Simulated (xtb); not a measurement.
# One shape, several levels: doublet [Si3N2H10]+

Aim: a comparison of 3 runs (GFN2-xTB, GFN0-xTB, GFN1-xTB) of doublet [Si3N2H10]+. 

Program for the calculation: xtb 6.7.1.

4 further runs of the same task are left out: 4 set aside as unsound or not needed.

### 1 The system as given

[Si3N2H10]+: 15 atoms, total charge +1, spin state doublet. As SMILES of the parent species, `N[SiH]([SiH3])N[SiH3]`. The shape is that of a GFN2-xTB optimisation. This is one conformer, not always the lowest. That shape belongs to the parent species and isn't relaxed for this state.

Bond lengths: N1–Si2 1.728 Å, Si2–Si3 2.307 Å, Si2–N4 1.739 Å, N4–Si5 1.730 Å, N1–H6 1.006 Å, N1–H7 1.007 Å, Si2–H8 1.475 Å, Si3–H9 1.470 Å, Si3–H10 1.469 Å, Si3–H11 1.468 Å, N4–H12 1.007 Å, Si5–H13 1.460 Å, Si5–H14 1.466 Å, Si5–H15 1.468 Å. Some angles: N1–Si2–Si3 117.7°, N1–Si2–N4 104.3°, Si3–Si2–N4 106.7°, Si2–N4–Si5 128.8°, N1–Si2–H8 102.2°, Si3–Si2–H8 114.5°, N4–Si2–H8 111.1°, Si2–N1–H6 118.9°, Si2–N1–H7 118.4°, Si2–Si3–H9 115.0°.

### 2 Energy and forces at GFN2-xTB (run 1)

Contents of mol.xyz:

```xyz
15

N     -0.56183     0.07091     1.79701
Si     0.58201     0.00561     0.50383
Si     1.52561    -2.04110     0.00927
N     -0.32614     0.48812    -0.89913
Si    -1.36754     1.85480    -1.09919
H     -0.25662    -0.15489     2.72873
H     -1.48600    -0.29634     1.63885
H      1.55063     1.04787     0.89258
H      0.56530    -3.13956    -0.17022
H      2.34057    -2.04100    -1.21288
H      2.41941    -2.49189     1.08346
H     -0.00990     0.07651    -1.76170
H     -2.34771     1.84297    -0.01692
H     -2.00581     1.65914    -2.40467
H     -0.62199     3.11885    -1.08903
```

Launch:

```console
$ xtb mol.xyz --grad -c 1 -u 1 > out.txt 2> xtb.err
```

The program printed:

```text
* xtb version 6.7.1
[...]
          :  # basis functions                  48          :
[...]
          :  # electrons                        31          :
[...]
          :  Hamiltonian                  GFN2-xTB          :
[...]
          :  net charge                          1          :
          :  unpaired electrons                  1          :
[...]
   *** convergence criteria satisfied after 20 iterations ***
[...]
         ::                     SUMMARY                     ::
         :::::::::::::::::::::::::::::::::::::::::::::::::::::
         :: total energy             -15.732858735302 Eh    ::
         :: gradient norm              0.077449867116 Eh/a0 ::
         :: HOMO-LUMO gap              4.053647510617 eV    ::
         ::.................................................::
         :: SCC energy               -15.905326425499 Eh    ::
         :: -> isotropic ES            0.127712701597 Eh    ::
         :: -> anisotropic ES         -0.001611148091 Eh    ::
         :: -> anisotropic XC          0.004901172776 Eh    ::
         :: -> dispersion             -0.009602982566 Eh    ::
         :: repulsion energy           0.172467690196 Eh    ::
         :: add. restraining           0.000000000000 Eh    ::
         :: total charge               1.000000000000 e     ::
         :::::::::::::::::::::::::::::::::::::::::::::::::::::
[...]
        16        1.0656           -0.5385503             -14.6547 (HOMO)
        17                         -0.3895815             -10.6011 (LUMO)
[...]
     #   Z          covCN         q      C6AA      α(0)
     1   7 N        2.541    -0.372    29.647     8.086
     2  14 Si       3.586     0.500    98.323    19.058
     3  14 Si       3.694     0.457    98.270    18.987
     4   7 N        2.500    -0.428    31.225     8.298
     5  14 Si       3.660     0.505    97.314    18.908
     6   1 H        0.861     0.203     1.093     1.637
     7   1 H        0.861     0.208     1.067     1.618
     8   1 H        0.915     0.010     2.896     2.662
     9   1 H        0.916    -0.026     3.547     2.946
    10   1 H        0.917    -0.033     3.707     3.011
    11   1 H        0.917    -0.041     3.875     3.079
    12   1 H        0.862     0.175     1.241     1.745
    13   1 H        0.919    -0.058     4.294     3.241
    14   1 H        0.918    -0.056     4.253     3.225
[...]
          | TOTAL ENERGY              -15.732858735302 Eh   |
          | GRADIENT NORM               0.077449867116 Eh/α |
          | HOMO-LUMO GAP               4.053647510617 eV   |
           -------------------------------------------------
[...]
```

Standard error:

```text
normal termination of xtb
```

Run time: 0.046 s. Hardware: 1 thread of AMD EPYC 9R14 (Zen 4), shared host.

### 3 Energy and forces at GFN0-xTB (run 2)

Contents of xcontrol:

```
$chrg 1
$spin 1
$end
```

Contents of mol.coord:

```
$coord
     -1.061704828598      0.134000479497      3.395856743214  n
      1.099839501793      0.010601363559      0.952100713370  si
      2.882985072990     -3.857119992974      0.017517761175  si
     -0.616315278285      0.922413115952     -1.699109450435  n
     -2.584276064471      3.505064015956     -2.077168058927  si
     -0.484941518101     -0.292699679443      5.156552368050  h
     -2.808133021194     -0.560001439772      3.096977659343  h
      2.930266020628      1.980187314212      1.686731744318  h
      1.068262178251     -5.932908551830     -0.321669180934  h
      4.423036275515     -3.856931020361     -2.292011022036  h
      4.572022283181     -4.708989632694      2.047442666987  h
     -0.018708288634      0.144582945795     -3.329130513753  h
     -4.436528920045      3.482708555902     -0.031974166029  h
     -3.790431558036      3.135320202412     -4.544167720104  h
     -1.175390752256      5.893772323789     -2.057968441501  h
$end
```

Launch:

```console
$ xtb mol.coord --json --input xcontrol --grad --gfn 0 | tee xtb.out
```

The program printed:

```text
* xtb version 6.7.1
[...]
          :  # basis functions                  58          :
[...]
          :  # electrons                        31          :
[...]
 Zeroth order Hamiltonian       ...        0 min,  0.000 sec (  9.410%)
[...]
         ::                     SUMMARY                     ::
         :::::::::::::::::::::::::::::::::::::::::::::::::::::
         :: total energy             -15.228714406888 Eh    ::
         :: gradient norm              0.051286238909 Eh/a0 ::
         :: HOMO-LUMO gap              3.569460791423 eV    ::
         ::.................................................::
         :: H0 energy                -16.491537274721 Eh    ::
         :: repulsion energy           0.197837338337 Eh    ::
         :: electrostat energy         1.069101715971 Eh    ::
         :: -> Gsolv                   0.000000000000 Eh    ::
         ::    -> Gsasa                0.000000000000 Eh    ::
         ::    -> Gshift               0.000000000000 Eh    ::
         :: dispersion energy         -0.004116186475 Eh    ::
         :: short-range corr.          0.000000000000 Eh    ::
         :: add. restraining           0.000000000000 Eh    ::
         :: total charge               1.000000000000 e     ::
         :::::::::::::::::::::::::::::::::::::::::::::::::::::
[...]
        16        1.0000           -0.3869852             -10.5304 (HOMO)
        17                         -0.2558099              -6.9609 (LUMO)
[...]
     #   Z          covCN         q      C6AA      α(0)
     1   7 n        2.541    -1.220    63.580    11.936
     2  14 si       3.586     0.756   129.874    21.139
     3  14 si       3.694     0.394   141.081    21.957
     4   7 n        2.500    -1.075    54.871    11.087
     5  14 si       3.660     0.669   131.962    21.251
     6   1 h        0.861     0.477     0.361     0.942
     7   1 h        0.861     0.496     0.338     0.911
     8   1 h        0.915     0.022     2.703     2.572
     9   1 h        0.916     0.009     2.911     2.669
    10   1 h        0.917    -0.004     3.129     2.767
    11   1 h        0.917    -0.001     3.078     2.744
    12   1 h        0.862     0.422     0.442     1.041
    13   1 h        0.919     0.031     2.572     2.508
    14   1 h        0.918     0.011     2.876     2.652
[...]
          | TOTAL ENERGY              -15.228714406888 Eh   |
          | GRADIENT NORM               0.051286238909 Eh/α |
          | HOMO-LUMO GAP               3.569460791423 eV   |
           -------------------------------------------------
[...]
```

Standard error:

```text
normal termination of xtb
```

Run time: 0.038 s. Hardware: 1 thread of AMD EPYC 9R14 (Zen 4), shared host.

### 4 Energy and forces at GFN1-xTB (run 3)

Contents of .CHRG:

```
1
```

Contents of .UHF:

```
1
```

Contents of in.coord:

```
$coord angs
    -0.5618300     0.0709100     1.7970100  N
     0.5820100     0.0056100     0.5038300  Si
     1.5256100    -2.0411000     0.0092700  Si
    -0.3261400     0.4881200    -0.8991300  N
    -1.3675400     1.8548000    -1.0991900  Si
    -0.2566200    -0.1548900     2.7287300  H
    -1.4860000    -0.2963400     1.6388500  H
     1.5506300     1.0478700     0.8925800  H
     0.5653000    -3.1395600    -0.1702200  H
     2.3405700    -2.0410000    -1.2128800  H
     2.4194100    -2.4918900     1.0834600  H
    -0.0099000     0.0765100    -1.7617000  H
    -2.3477100     1.8429700    -0.0169200  H
    -2.0058100     1.6591400    -2.4046700  H
    -0.6219900     3.1188500    -1.0890300  H
$end
```

Launch:

```console
$ xtb in.coord --gfn 1 --grad | tee xtb.out
```

The program printed:

```text
* xtb version 6.7.1
[...]
          :  # basis functions                  58          :
[...]
          :  # electrons                        31          :
[...]
          :  Hamiltonian                  GFN1-xTB          :
[...]
          :  net charge                          1          :
          :  unpaired electrons                  1          :
[...]
   *** convergence criteria satisfied after 13 iterations ***
[...]
         ::                     SUMMARY                     ::
         :::::::::::::::::::::::::::::::::::::::::::::::::::::
         :: total energy             -16.981652124499 Eh    ::
         :: gradient norm              0.065758495466 Eh/a0 ::
         :: HOMO-LUMO gap              3.950215908025 eV    ::
         ::.................................................::
         :: SCC energy               -17.147302790602 Eh    ::
         :: -> electrostatic           0.103529991271 Eh    ::
         :: repulsion energy           0.171998139497 Eh    ::
         :: dispersion energy         -0.006347473394 Eh    ::
         :: halogen bond corr.         0.000000000000 Eh    ::
         :: add. restraining           0.000000000000 Eh    ::
         :: total charge               1.000000000000 e     ::
         :::::::::::::::::::::::::::::::::::::::::::::::::::::
[...]
        16        1.0039           -0.5654809             -15.3875 (HOMO)
        17                         -0.4203131             -11.4373 (LUMO)
[...]
     #   Z sym  total        # sym  WBO       # sym  WBO       # sym  WBO
 ---------------------------------------------------------------------------
     1   7 N    3.336 --     2 Si   1.333     6 H    0.897     7 H    0.887
                             3 Si   0.100
     2  14 Si   4.513 --     1 N    1.333     4 N    1.256     8 H    0.838
                             3 Si   0.708     5 Si   0.133
     3  14 Si   3.634 --     9 H    0.890    10 H    0.884    11 H    0.883
                             2 Si   0.708     1 N    0.100
     4   7 N    3.384 --     2 Si   1.256     5 Si   1.058    12 H    0.861
     5  14 Si   4.043 --     4 N    1.058    14 H    0.931    13 H    0.930
                            15 H    0.919     2 Si   0.133
     6   1 H    0.938 --     1 N    0.897
     7   1 H    0.938 --     1 N    0.887
     8   1 H    0.985 --     2 Si   0.838
     9   1 H    0.989 --     3 Si   0.890
[...]
          | TOTAL ENERGY              -16.981652124499 Eh   |
          | GRADIENT NORM               0.065758495466 Eh/α |
          | HOMO-LUMO GAP               3.950215908025 eV   |
           -------------------------------------------------
[...]
```

Standard error:

```text
normal termination of xtb
```

Run time: 0.047 s. Hardware: 1 thread of AMD EPYC 9R14 (Zen 4), shared host.

### 5 The series

| run | level | energy (Eh) | HOMO energy (eV) | LUMO energy (eV) | dispersion energy (kJ/mol) | wall time |
| --- | --- | --- | --- | --- | --- | --- |
| 1 | GFN2-xTB | -15.732859 | -14.65 | -10.60 | -25.21 | 0.046 s |
| 2 | GFN0-xTB | -15.228714 | -10.53 | -6.96 | -10.81 | 0.038 s |
| 3 | GFN1-xTB | -16.981652 | -15.39 | -11.44 | -16.67 | 0.047 s |

### 6 Outcome

| quantity | value |
| --- | --- |
| run 3: total energy | -16.98165 Eh |
| run 3: HOMO energy (partly filled) | -15.39 eV |
| run 3: LUMO energy | -11.44 eV |
| run 3: dispersion energy | -16.67 kJ/mol |
| run 3: largest force on an atom | 1.629 eV/Å |

In words: Force-field and semi-empirical energies have zeros of their own, so their totals don't compare. All runs together took 0.13 s, the longest 0.047 s.
